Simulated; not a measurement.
# Sm3BRh: from a guess to a relaxed structure

The task: take a trial cell of Sm3BRh to zero force and stress.

Computed with an electronic-structure code (DFT PBE, scalar-relativistic, plane waves, PAW; 4f electrons in the core of a trivalent norm-conserving potential, unless a step's input says otherwise).

## (1) The structure to begin with

Symmetry: Pmmm, No. 47, orthorhombic system. The conventional cell has a = 4.372 Å, b = 4.513 Å, c = 4.751 Å, α = 90.00°, β = 90.00°, γ = 90.00°. Around Sm (site symmetry mmm) lie 2 B at 2.19 Å. Sm (site symmetry mmm) has 2 B at 2.38 Å as nearest neighbours. Sm (site symmetry mmm) is surrounded by 2 B at 2.26 Å. B (site symmetry mmm) is surrounded by 6 Sm at 2.19 to 2.38 Å. Around Rh (site symmetry mmm) lie 12 Sm at 3.14 to 3.28 Å.

As a file:

```cif
data_structure
_symmetry_space_group_name_H-M 'P 1'
_symmetry_Int_Tables_number 1
_cell_length_a 4.3719
_cell_length_b 4.5129
_cell_length_c 4.7510
_cell_angle_alpha 90.000
_cell_angle_beta 90.000
_cell_angle_gamma 90.000
_cell_volume 93.74
loop_
_atom_site_label
_atom_site_type_symbol
_atom_site_fract_x
_atom_site_fract_y
_atom_site_fract_z
_atom_site_occupancy
Sm1 Sm 0.00000 0.50000 0.50000 1
Sm2 Sm 0.50000 0.50000 0.00000 1
Sm3 Sm 0.50000 0.00000 0.50000 1
B1 B 0.50000 0.50000 0.50000 1
Rh1 Rh 0.00000 0.00000 0.00000 1
```

Recipe of the guess: species swapped into a database cell of TiPbO3 (Pmmm, No. 47), with B on the Ti sites, Rh on the Pb sites and Sm on the O sites. Lengths come from tabulated atomic sizes and are only a guess.

## (2) A first look at the guess

input.yaml reads:

```yaml
crystal:
  lattice:
    - [4.37189899, 0.0, 0.0]
    - [0.0, 4.51292799, 0.0]
    - [0.0, 0.0, 4.7509849]
  atoms:
    - { symbol: Sm, position: [0.0, 0.5, 0.5] }
    - { symbol: Sm, position: [0.5, 0.5, 0.0] }
    - { symbol: Sm, position: [0.5, 0.0, 0.5] }
    - { symbol: B, position: [0.5, 0.5, 0.5] }
    - { symbol: Rh, position: [0.0, 0.0, 0.0] }
basis:
  ecutwfc: 690
kpoints:
  mp_grid: { grid: [4, 4, 4] }
hamiltonian:
  xc: pbe
  pseudopotentials:
    kind: paw
    paw: { Sm: "pseudopotentials/pbe/nc/lanthanide_3plus/Sm.nc.paw" }
scf:
  occupations: { method: gaussian, width: 0.1 }
  lower_state_search: "off"
output:
  forces: true
  stress: true
  eigenvalues: true
```

The run is started by

```bash
> dft run input.yaml --threads 1 --pin off --max-ram 2560MiB --backend cpu --events-out ev --progress --plain --runs-dir out
```

Log, cut to the lines that bear on the results:

```text
[...]
SCF converged after 12 iterations
Free energy (F): -9826.455059 eV
[...]
E sigma→0 (E₀):  -9826.441353 eV
Entropy (-TS):   -0.027411 eV (-5.482 meV/atom)
Fermi energy:    15.465643 eV
[...]
--- Forces (eV/Å), atoms counted from 1 ---
  atom   1  Sm     0.00000000     0.00000000     0.00000000
  atom   2  Sm    -0.00000000     0.00000000     0.00000000
  atom   3  Sm    -0.00000000     0.00000000     0.00000000
  atom   4  B      0.00000000     0.00000000     0.00000000
  atom   5  Rh     0.00000000     0.00000000     0.00000000
[...]
--- Stress (GPa, compression-positive) ---
       34.472725       0.000000       0.000000
        0.000000      30.778932       0.000000
        0.000000       0.000000      23.945725
  P = ⅓ Tr σ = 29.7325 GPa (297.325 kbar)
--- Band table (eV; the first three rows and the last of 27) ---
[...]
```

It took 12 s on 1 thread of Arm Neoverse V2, shared host; peak memory 0.44 GiB.

From the probe: pressure 29.7 GPa, largest force 0.00 eV/Å, gap on this mesh none (metal). A guess like this is first relaxed loosely on the coarse mesh.

## (3) Coarse relaxation

Edit input.yaml of step 2 so:

```diff
@@ -27 +27,6 @@
   eigenvalues: true
+relax:
+  adjacent_minimum: "off"
+  f_tol: 0.04
+  max_steps: 70
+  cell: { stress_tol: 0.4 }
```

The run is started by

```bash
> dft run input.yaml --threads 1 --pin off --max-ram 2560MiB --backend cpu --events-out ev --progress --plain --runs-dir out
```

Log:

```text
Warning: RAYON_NUM_THREADS=1 ignored (pool sized by the plan → 1); use --threads N
Sm: read from a norm-conserving record beside PAW files; such a site has no one-centre terms, and under a hybrid no exact exchange with its core (scaled_semilocal), whatever hamiltonian.pseudopotentials.frozen_core_exchange says
Engine: dft, aarch64-unknown-linux-gnu
Pseudopotentials: kind: paw
Pseudopotential: Sm, nc, valence charge 11, recommended cutoff 680.284656 eV (normal), <dir>
Pseudopotential: B, paw, valence charge 3, recommended cutoff 420 eV (normal), B.paw
Pseudopotential: Rh, paw, valence charge 17, recommended cutoff 420 eV (normal), Rh.paw
Functional definition: PBE
  parameter kappa = 0.804
  parameter beta = 0.06672455060314922
  exchange = pbe_x(kappa = kappa, mu = beta*pi^2/3)
  correlation = pbe_c(beta = beta)
Crystal: 5 atoms, lattice volume = 93.737 Å³
Basis set: ecut = 690 eV, 3861 PW (Γ), exchange–correlation on 80×80×90 points (8 copies of the dense FFT grid, shifted against one another)
Bands: 32, of which v1, the nominal top of the filled ones, is band 27 counted from 1 (26 counted from 0)
Symmetry: 8 space group operations
Space group: Pmmm (ITA 47), of the structure as read, at distance tolerance 4.5e-5 Å
k-points: 27 of 64
Non-local potential: Sm, projectors of the file, l = 0: 2, l = 1: 2, l = 2: 2, l = 3: 1
Non-local potential: B, projectors of the file, l = 0: 2, l = 1: 2, l = 2: 1
Non-local potential: Rh, projectors of the file, l = 0: 3, l = 1: 2, l = 2: 2, l = 3: 1
PAW form: soft (Blöchl's): semilocal exchange-correlation on the pseudo side does not see the compensation charge
PAW one-centre angular grid: B, 110 points (default); XC on 64 Gauss nodes
PAW one-centre angular grid: Rh, 590 points (default); XC on 64 Gauss nodes
Initial density: superposition of atomic densities (chi_scale 0.1, normalization cell, long waves kept (reshape's long-wave potential 0.00 eV rms))
Initial wavefunctions: pseudopotential atomic-orbital guess
Functional: x = pbe(κ = 0.804, μ = 0.2195149727645171), c = pbe(β = 0.06672455060314922)
SCF iter   1: F=—  HF=-9863.612357 eV  |F-HF|=—  |Δ(HF+E_count)|=         —  Δρ=3.87e-1  dr2=3.78e2  ethr=3.10e-3  ⟨swp⟩=6.3  Hψ=3731  notcnv=0
preconditioner: auto → Kerker (q_TF=auto, 2.481 Å⁻¹)  [metal: Δε(μ)=0.044 eV  Ē_g=12.671 eV  σ=0.100 eV  W_gap=0.24  n_scr=26 (ndim 8)  ℏωp=23.0 eV  f_vac=0.000  D(μ)=3.05/eV (n_scr^D=26)]
SCF iter   2: F=—  HF=-9838.420634 eV  |F-HF|=—  |Δ(HF+E_count)|=    2.52e1  Δρ=2.24e-1  dr2=6.28e1  ethr=3.10e-3  ⟨swp⟩=4.3  Hψ=3375  notcnv=0  defer=17
SCF iter   3: F=—  HF=-9828.243276 eV  |F-HF|=—  |Δ(HF+E_count)|=    1.02e1  Δρ=9.16e-2  dr2=1.26e1  ethr=3.10e-3  ⟨swp⟩=3.6  Hψ=2326  notcnv=0  defer=9
SCF iter   4: F=—  HF=-9827.230476 eV  |F-HF|=—  |Δ(HF+E_count)|=    1.01e0  Δρ=7.24e-2  dr2=9.88e0  ethr=3.10e-3  ⟨swp⟩=3.7  Hψ=2215  notcnv=0  defer=11
SCF iter   5: F=—  HF=-9826.516448 eV  |F-HF|=—  |Δ(HF+E_count)|=   7.14e-1  Δρ=1.77e-2  dr2=5.61e-1  ethr=3.10e-3  ⟨swp⟩=2.5  Hψ=1541  notcnv=0  defer=14
SCF iter   6: F=—  HF=-9826.460654 eV  |F-HF|=—  |Δ(HF+E_count)|=   5.58e-2  Δρ=6.49e-3  dr2=7.80e-2  ethr=1.06e-3  ⟨swp⟩=2.0  Hψ=1241  notcnv=0  defer=14
SCF iter   7: F=—  HF=-9826.455062 eV  |F-HF|=—  |Δ(HF+E_count)|=   5.59e-3  Δρ=5.13e-4  dr2=7.20e-4  ethr=1.47e-4  ⟨swp⟩=1.9  Hψ=1021  notcnv=0  defer=14
SCF iter   8: F=—  HF=-9826.455216 eV  |F-HF|=—  |Δ(HF+E_count)|=   1.54e-4  Δρ=6.07e-4  dr2=7.06e-4  ethr=1.36e-6  ⟨swp⟩=2.2  Hψ=1589  notcnv=0  defer=14
SCF iter   9: F=—  HF=-9826.455150 eV  |F-HF|=—  |Δ(HF+E_count)|=   6.59e-5  Δρ=2.30e-4  dr2=1.13e-4  ethr=1.33e-6  ⟨swp⟩=1.5  Hψ=871  notcnv=0  defer=14
SCF iter  10: F=—  HF=-9826.455147 eV  |F-HF|=—  |Δ(HF+E_count)|=   3.39e-6  Δρ=5.74e-5  dr2=8.18e-6  ethr=2.13e-7  ⟨swp⟩=2.0  Hψ=1211  notcnv=0  defer=14
SCF iter  11: F=—  HF=-9826.455059 eV  |F-HF|=—  |Δ(HF+E_count)|=   8.83e-5  Δρ=1.91e-5  dr2=8.61e-7  ethr=1.54e-8  ⟨swp⟩=2.0  Hψ=1104  notcnv=0  defer=14
SCF iter  12: F=-9826.455059 eV  HF=-9826.455059 eV  |F-HF|=2.00e-9  |Δ(HF+E_count)|=   8.59e-9  Δρ=1.50e-6  dr2=2.61e-9  ethr=1.89e-10  ⟨swp⟩=9.2  Hψ=5348  notcnv=0
the search or the solves at the SCF's close seem to have found levels that the self-consistency loop had missed (the run counts 1). By its estimate they hold under 1e-12 electrons; where the run keeps them, the occupations were computed again with them
SCF 1 converged in 12 iterations: F = -9826.455059 eV  dr2 = 2.61e-9
relax step   1: F+E_penalty+E_count = -9826.45505859 eV  Δ(F+E_penalty+E_count) = +0.000e0 eV  max|allowed force component| = 3.944e-30 eV/Å  Δτ_max = 0.0000 Å  P = +29.732 GPa  Ω = 93.737 Å³  (12 SCF iters, dr2 threshold 1.00e-7 eV, accepted)
Crystal: 5 atoms, lattice volume = 106.990 Å³
Basis set: ecut = 690 eV, 4435 PW (Γ), exchange–correlation on 80×80×90 points (8 copies of the dense FFT grid, shifted against one another)
Initial density: handed on by an earlier stage of this run
Initial wavefunctions: those handed on with the density
SCF iter   1: F=—  HF=-9828.997954 eV  |F-HF|=—  |Δ(HF+E_count)|=         —  Δρ=4.82e-2  dr2=6.88e0  ethr=3.10e-3  ⟨swp⟩=10.1  Hψ=4327  notcnv=0
preconditioner: auto → Kerker (q_TF=auto, 2.427 Å⁻¹)  [metal: Δε(μ)=0.028 eV  Ē_g=11.708 eV  σ=0.100 eV  W_gap=0.15  n_scr=26 (ndim 8)  ℏωp=22.4 eV  f_vac=0.000  D(μ)=6.18/eV (n_scr^D=64)]
SCF iter   2: F=—  HF=-9828.328102 eV  |F-HF|=—  |Δ(HF+E_count)|=   6.70e-1  Δρ=1.49e-2  dr2=9.11e-1  ethr=3.10e-3  ⟨swp⟩=2.0  Hψ=1422  notcnv=0  defer=3
SCF iter   3: F=—  HF=-9828.214985 eV  |F-HF|=—  |Δ(HF+E_count)|=   1.13e-1  Δρ=4.21e-3  dr2=3.25e-2  ethr=1.72e-3  ⟨swp⟩=1.9  Hψ=1128  notcnv=0  defer=4
SCF iter   4: F=—  HF=-9828.208445 eV  |F-HF|=—  |Δ(HF+E_count)|=   6.54e-3  Δρ=1.15e-3  dr2=3.70e-3  ethr=6.13e-5  ⟨swp⟩=2.4  Hψ=1496  notcnv=0  defer=6
SCF iter   5: F=—  HF=-9828.207997 eV  |F-HF|=—  |Δ(HF+E_count)|=   4.48e-4  Δρ=7.20e-4  dr2=1.04e-3  ethr=6.99e-6  ⟨swp⟩=2.0  Hψ=1149  notcnv=0  defer=6
SCF iter   6: F=—  HF=-9828.207890 eV  |F-HF|=—  |Δ(HF+E_count)|=   1.06e-4  Δρ=1.60e-4  dr2=5.15e-5  ethr=1.97e-6  ⟨swp⟩=1.9  Hψ=1037  notcnv=0  defer=6
SCF iter   7: F=—  HF=-9828.207795 eV  |F-HF|=—  |Δ(HF+E_count)|=   9.53e-5  Δρ=4.31e-5  dr2=4.27e-6  ethr=9.71e-8  ⟨swp⟩=2.0  Hψ=1165  notcnv=0  defer=7
SCF iter   8: F=-9828.207795 eV  HF=-9828.207795 eV  |F-HF|=1.90e-8  |Δ(HF+E_count)|=   3.43e-7  Δρ=6.81e-6  dr2=5.39e-8  ethr=9.43e-10  ⟨swp⟩=9.8  Hψ=4407  notcnv=0
SCF 2 converged in 8 iterations: F = -9828.207795 eV  dr2 = 5.39e-8
relax step   2: F+E_penalty+E_count = -9828.20779455 eV  Δ(F+E_penalty+E_count) = -1.753e0 eV  max|allowed force component| = 4.891e-30 eV/Å  Δτ_max = 0.0000 Å  P = +13.203 GPa  Ω = 106.990 Å³  energy of the carried Pulay correction = -3.272e-4 eV  (8 SCF iters, dr2 threshold 5.00e-7 eV, accepted)
Crystal: 5 atoms, lattice volume = 117.765 Å³
Basis set: ecut = 690 eV, 4857 PW (Γ), exchange–correlation on 80×80×90 points (8 copies of the dense FFT grid, shifted against one another)
SCF iter   1: F=—  HF=-9829.285542 eV  |F-HF|=—  |Δ(HF+E_count)|=         —  Δρ=3.61e-2  dr2=4.23e0  ethr=3.10e-3  ⟨swp⟩=10.0  Hψ=4174  notcnv=0
preconditioner: auto → Kerker (q_TF=auto, 2.388 Å⁻¹)  [metal: Δε(μ)=0.007 eV  Ē_g=11.580 eV  σ=0.100 eV  W_gap=0.04  n_scr=26 (ndim 8)  ℏωp=21.4 eV  f_vac=0.000  D(μ)=7.43/eV (n_scr^D=80)]
SCF iter   2: F=—  HF=-9828.914116 eV  |F-HF|=—  |Δ(HF+E_count)|=   3.71e-1  Δρ=1.03e-2  dr2=4.93e-1  ethr=3.10e-3  ⟨swp⟩=1.9  Hψ=1183  notcnv=0  defer=1
SCF iter   3: F=—  HF=-9828.858653 eV  |F-HF|=—  |Δ(HF+E_count)|=   5.55e-2  Δρ=3.29e-3  dr2=2.50e-2  ethr=9.30e-4  ⟨swp⟩=2.3  Hψ=1212  notcnv=0  defer=3
SCF iter   4: F=—  HF=-9828.852965 eV  |F-HF|=—  |Δ(HF+E_count)|=   5.69e-3  Δρ=1.11e-3  dr2=3.79e-3  ethr=4.71e-5  ⟨swp⟩=2.1  Hψ=1532  notcnv=0  defer=4
SCF iter   5: F=—  HF=-9828.852695 eV  |F-HF|=—  |Δ(HF+E_count)|=   2.70e-4  Δρ=8.16e-4  dr2=1.48e-3  ethr=7.16e-6  ⟨swp⟩=2.0  Hψ=1112  notcnv=0  defer=4
SCF iter   6: F=—  HF=-9828.852579 eV  |F-HF|=—  |Δ(HF+E_count)|=   1.16e-4  Δρ=2.99e-4  dr2=1.99e-4  ethr=2.79e-6  ⟨swp⟩=1.6  Hψ=891  notcnv=0  defer=4
SCF iter   7: F=—  HF=-9828.852456 eV  |F-HF|=—  |Δ(HF+E_count)|=   1.23e-4  Δρ=5.48e-5  dr2=7.01e-6  ethr=3.75e-7  ⟨swp⟩=2.0  Hψ=1112  notcnv=0  defer=4
SCF iter   8: F=-9828.852456 eV  HF=-9828.852456 eV  |F-HF|=2.01e-7  |Δ(HF+E_count)|=   4.46e-7  Δρ=1.22e-5  dr2=2.46e-7  ethr=9.43e-10  ⟨swp⟩=7.1  Hψ=4624  notcnv=0
SCF 3 converged in 8 iterations: F = -9828.852456 eV  dr2 = 2.46e-7
relax step   3: F+E_penalty+E_count = -9828.85245565 eV  Δ(F+E_penalty+E_count) = -6.447e-1 eV  max|allowed force component| = 1.271e-28 eV/Å  Δτ_max = 0.0000 Å  P = +4.411 GPa  Ω = 117.765 Å³  energy of the carried Pulay correction = -5.639e-4 eV  (8 SCF iters, dr2 threshold 5.00e-7 eV, accepted)
[... 12 lines left out ...]
relax step   4: F+E_penalty+E_count = -9828.97398143 eV  Δ(F+E_penalty+E_count) = -1.215e-1 eV  max|allowed force component| = 4.733e-30 eV/Å  Δτ_max = 0.0000 Å  P = +0.247 GPa  Ω = 124.358 Å³  energy of the carried Pulay correction = -6.988e-4 eV  (7 SCF iters, dr2 threshold 5.00e-7 eV, accepted)
[... 12 lines left out ...]
relax step   5: F+E_penalty+E_count = -9828.97978114 eV  Δ(F+E_penalty+E_count) = -5.800e-3 eV  max|allowed force component| = 1.578e-29 eV/Å  Δτ_max = 0.0000 Å  P = +0.026 GPa  Ω = 124.810 Å³  energy of the carried Pulay correction = -7.071e-4 eV  (6 SCF iters, dr2 threshold 5.00e-7 eV, accepted)
[... 11 lines left out ...]
relax step   6: F+E_penalty+E_count = -9829.01161678 eV  Δ(F+E_penalty+E_count) = -3.184e-2 eV  max|allowed force component| = 1.452e-29 eV/Å  Δτ_max = 0.0000 Å  P = +0.491 GPa  Ω = 124.810 Å³  stress off target by 7.45e-1 GPa  SCF on the basis re-selected at this cell (its energy is not comparable with the rows above)  (6 SCF iters)
[... 13 lines left out ...]
relax step   7: F+E_penalty+E_count = -9829.01354412 eV  Δ(F+E_penalty+E_count) = -1.927e-3 eV  max|allowed force component| = 2.777e-29 eV/Å  Δτ_max = 0.0000 Å  P = -0.004 GPa  Ω = 125.795 Å³  energy of the carried Pulay correction = -1.834e-5 eV  (6 SCF iters, dr2 threshold 5.00e-7 eV, accepted)
iter 1 solved again at ethr=2.16e-7 eV; its pass at ethr=3.10e-3 eV (dr2=1.14e-4 eV) is discarded
SCF iter   1: F=—  HF=-9829.013474 eV  |F-HF|=—  |Δ(HF+E_count)|=         —  Δρ=1.11e-4  dr2=2.04e-7  ethr=2.16e-7  ⟨swp⟩=4.2  Hψ=6385  notcnv=0
preconditioner: auto → Resta (q_TF=auto, 2.362 Å⁻¹)  ε∞=26.8  [insulator: Δε(μ)=0.159 eV  Ē_g=2.984 eV  σ=0.100 eV  W_gap=0.58  n_scr=26 (ndim 8)  ℏωp=15.2 eV  f_vac=0.000  D(μ)=5.13/eV (n_scr^D=32)  ε∞_Penn≈26.8]
SCF iter   2: F=—  HF=-9829.013523 eV  |F-HF|=—  |Δ(HF+E_count)|=   4.92e-5  Δρ=5.61e-5  dr2=5.38e-8  ethr=3.85e-10  ⟨swp⟩=3.2  Hψ=1939  notcnv=0
iter 3 did not close the SCF: its close was put off for the readings that it lacked (scf_convergence_deferred on its scf_iter line)
SCF iter   3: F=-9829.013562 eV  HF=-9829.013562 eV  |F-HF|=7.46e-8  |Δ(HF+E_count)|=   3.92e-5  Δρ=2.74e-6  dr2=2.12e-9  ethr=1.02e-10  ⟨swp⟩=1.7  Hψ=999  notcnv=0
iter 4 did not close the SCF: its close was put off for the readings that it lacked (scf_convergence_deferred on its scf_iter line)
SCF iter   4: F=-9829.013562 eV  HF=-9829.013562 eV  |F-HF|=1.46e-11  |Δ(HF+E_count)|=   7.58e-8  Δρ=4.30e-7  dr2=1.74e-10  ethr=4.01e-12  ⟨swp⟩=2.0  Hψ=1268  notcnv=0
iter 5 did not close the SCF: its close was put off for the readings that it lacked (scf_convergence_deferred on its scf_iter line)
SCF iter   5: F=-9829.013562 eV  HF=-9829.013562 eV  |F-HF|=7.28e-12  |Δ(HF+E_count)|=  1.46e-11  Δρ=1.22e-7  dr2=2.79e-11  ethr=1.00e-12  ⟨swp⟩=1.4  Hψ=920  notcnv=0
SCF iter   6: F=-9829.013562 eV  HF=-9829.013562 eV  |F-HF|=7.28e-12  |Δ(HF+E_count)|=  1.27e-11  Δρ=1.05e-7  dr2=8.05e-12  ethr=1.00e-12  ⟨swp⟩=3.8  Hψ=2966  notcnv=0
SCF 8 converged in 6 iterations: F = -9829.013562 eV  dr2 = 8.05e-12
relax step   8: F+E_penalty+E_count = -9829.01356221 eV  Δ(F+E_penalty+E_count) = -1.809e-5 eV  max|allowed force component| = 3.092e-29 eV/Å  Δτ_max = 0.0000 Å  P = -0.004 GPa  Ω = 125.795 Å³  stress off target by 1.47e-2 GPa  SCF on the basis re-selected at this cell (its energy is not comparable with the rows above)  (6 SCF iters)
basis re-selected at this cell: Δ(F+E_penalty+E_count) = -1.809e-5 eV, ΔP = +0.000 GPa vs the last step (what re-selecting the basis moved, of the pressure what is left beyond the Pulay correction that the steps carried, after the strain that the cell walked since its last selection, with what the two solves' SCF thresholds leave and, on support functions, any second-order correction that the steps lacked; it is no measure of the basis error at this ecutwfc). This SCF's stress stands 1.47e-2 GPa from its target on what of the cell is left free (relax.cell.stress_tol is 4.00e-1 GPa) and its largest allowed force component is 3.09e-29 eV/Å (relax.f_tol is 4.00e-2 eV/Å): within both
SCF converged after 6 iterations
Free energy (F): -9829.013562 eV
Harris-Foulkes:  -9829.013562 eV  (|F-HF|=7.28e-12)
Internal energy: -9828.987893 eV  (E = F + TS)
E sigma→0 (E₀):  -9829.000728 eV
Entropy (-TS):   -0.025669 eV (-5.134 meV/atom)
Fermi energy:    11.045779 eV
--- Per-component energies (eV) ---
  E_band       = -490.204115
  E_kinetic    = 1398.055491
  E_local      = -3946.350762  (includes V_loc(G=0)·N_el)
  E_nonlocal   = 471.088633
  E_hartree    = 1368.815113
  E_xc         = -1066.867297
  E_vxc        = -874.075936  (∫ρ·V_xc dr)
  E_paw        = -3667.164740  (= ΣΔE_a)
  E_vpaw       = -276.551866  (= ΣTr[D̂ρ^β])
  E_aug_tail   = 0.000056  (compensation charges beyond the density's cutoff)
  E_ewald      = -4386.564388
  E_smearing   = -0.025669  (= −TS)
  E_closure    = -0.000000  (closes the sum)
  Σ components = -9829.013562   (vs F -9829.013562, Δ=0.00e0)
--- Forces (eV/Å), atoms counted from 1 ---
  atom   1  Sm     0.00000000     0.00000000     0.00000000
  atom   2  Sm     0.00000000     0.00000000     0.00000000
  atom   3  Sm    -0.00000000     0.00000000     0.00000000
  atom   4  B     -0.00000000     0.00000000     0.00000000
  atom   5  Rh    -0.00000000    -0.00000000     0.00000000
  max |Σ_I F_I| component: 2.84e-29 eV/Å
--- Stress (GPa, compression-positive) ---
        0.012261       0.000000      -0.000000
        0.000000      -0.008172      -0.000000
       -0.000000      -0.000000      -0.014682
  P = ⅓ Tr σ = -0.0035 GPa (-0.035 kbar)
--- Band table (eV; the first three rows and the last of 27) ---
  k-point 0: bands = ["-66.3505", "-34.2477", "-34.2477", "-34.2476", "-29.8012", "-29.6731", "-29.6721", "-9.6071", "-9.6070", "-9.6070", "-9.1536", "-9.1531", "-9.1529", "-8.8315", "-8.8314", "-8.8311", "3.7116", "7.2023", "8.8133", "8.8133", "9.2100", "9.2101", "9.2102", "11.2758", "11.2760", "11.2765", "12.0889", "12.0902", "12.2802", "12.2810", "12.2836", "14.9773"]
  k-point 1: bands = ["-66.3505", "-34.2478", "-34.2477", "-34.2476", "-29.7848", "-29.6895", "-29.6721", "-9.5479", "-9.5479", "-9.5146", "-9.1780", "-9.1776", "-9.1623", "-8.9627", "-8.8747", "-8.8746", "4.1828", "7.6558", "9.0047", "9.0895", "9.3585", "9.4273", "9.4276", "10.5897", "11.1102", "11.2473", "11.2476", "11.5262", "11.8903", "11.8924", "12.3492", "13.5487"]
  k-point 2: bands = ["-66.3505", "-34.2479", "-34.2477", "-34.2476", "-29.7580", "-29.7164", "-29.6720", "-9.4657", "-9.4657", "-9.3163", "-9.2260", "-9.2260", "-9.1993", "-9.1716", "-8.9172", "-8.9170", "4.8194", "8.2438", "9.2629", "9.3883", "9.4966", "9.5486", "9.7380", "9.7385", "10.2193", "10.8961", "11.2699", "11.2711", "11.3012", "11.3027", "12.9869", "13.0650"]
  k-point 26: bands = ["-66.3505", "-34.2478", "-34.2478", "-34.2477", "-29.7157", "-29.7153", "-29.7142", "-9.9527", "-9.5471", "-9.5470", "-9.5470", "-8.9122", "-8.9115", "-8.9112", "-8.7663", "-8.7651", "7.4174", "7.7617", "7.7619", "7.7625", "8.4999", "9.7095", "9.7096", "9.7097", "9.9435", "9.9441", "12.3751", "12.3754", "12.3755", "12.7404", "12.7420", "12.7425"]
--- Relaxed structure (6 steps of the walk, 6 accepted, 2 SCFs on fresh bases) ---
  F+E_penalty+E_count = -9829.01356221 eV   max|allowed force component| = 3.092e-29 eV/Å   (the final SCF, on the basis selected at the relaxed cell)
  cell:  # Å, volume = 125.7951 Å³
    - [5.00978150878357, 0.0, 0.0]
    - [0.0, 5.0108127335913615, 0.0]
    - [0.0, 0.0, 5.011142115209767]
  atoms:
    - { symbol: Sm, position: [-4.353624036614459e-36, 0.5, 0.5] }
    - { symbol: Sm, position: [0.49999999999999994, 0.5, 0.0] }
    - { symbol: Sm, position: [0.49999999999999994, 0.0, 0.5] }
    - { symbol: B, position: [0.49999999999999994, 0.5, 0.5] }
    - { symbol: Rh, position: [1.1529360096963193e-36, 0.0, 0.0] }
```

It took 76 s on 1 thread of Arm Neoverse V2, shared host; peak memory 0.52 GiB.

Relaxation path:

| step | energy from step 1 (eV/cell) | largest force component (eV/Å) | pressure (GPa) | volume (Å³) |
| --- | --- | --- | --- | --- |
| 1 | 0.0000 | 0.0000 | 29.73 | 93.74 |
| 2 | -1.7527 | 0.0000 | 13.20 | 106.99 |
| 3 | -2.3974 | 0.0000 | 4.41 | 117.77 |
| 4 | -2.5189 | 0.0000 | 0.25 | 124.36 |
| 5 | -2.5247 | 0.0000 | 0.03 | 124.81 |
| 6 | -2.5566 | 0.0000 | 0.49 | 124.81 |
| 7 | -2.5585 | 0.0000 | 0.00 | 125.80 |
| 8 | -2.5585 | 0.0000 | 0.00 | 125.80 |

Step 1 is the start. Steps 6, 8 each repeat the geometry before them on a plane-wave basis chosen anew, so the energy can jump there without any move.

|  | before | after | change |
| --- | --- | --- | --- |
| a (Å) | 4.372 | 5.010 | +14.6 % |
| b (Å) | 4.513 | 5.011 | +11.0 % |
| c (Å) | 4.751 | 5.011 | +5.5 % |
| volume (Å³/atom) | 18.75 | 25.16 | +34.2 % |
| shortest distance (Å) | 2.186 | 2.505 | +14.6 % |
| space group (0.01 Å) | Pmmm | Pm-3m | changed |

(Part 1 of 2 ends here.)
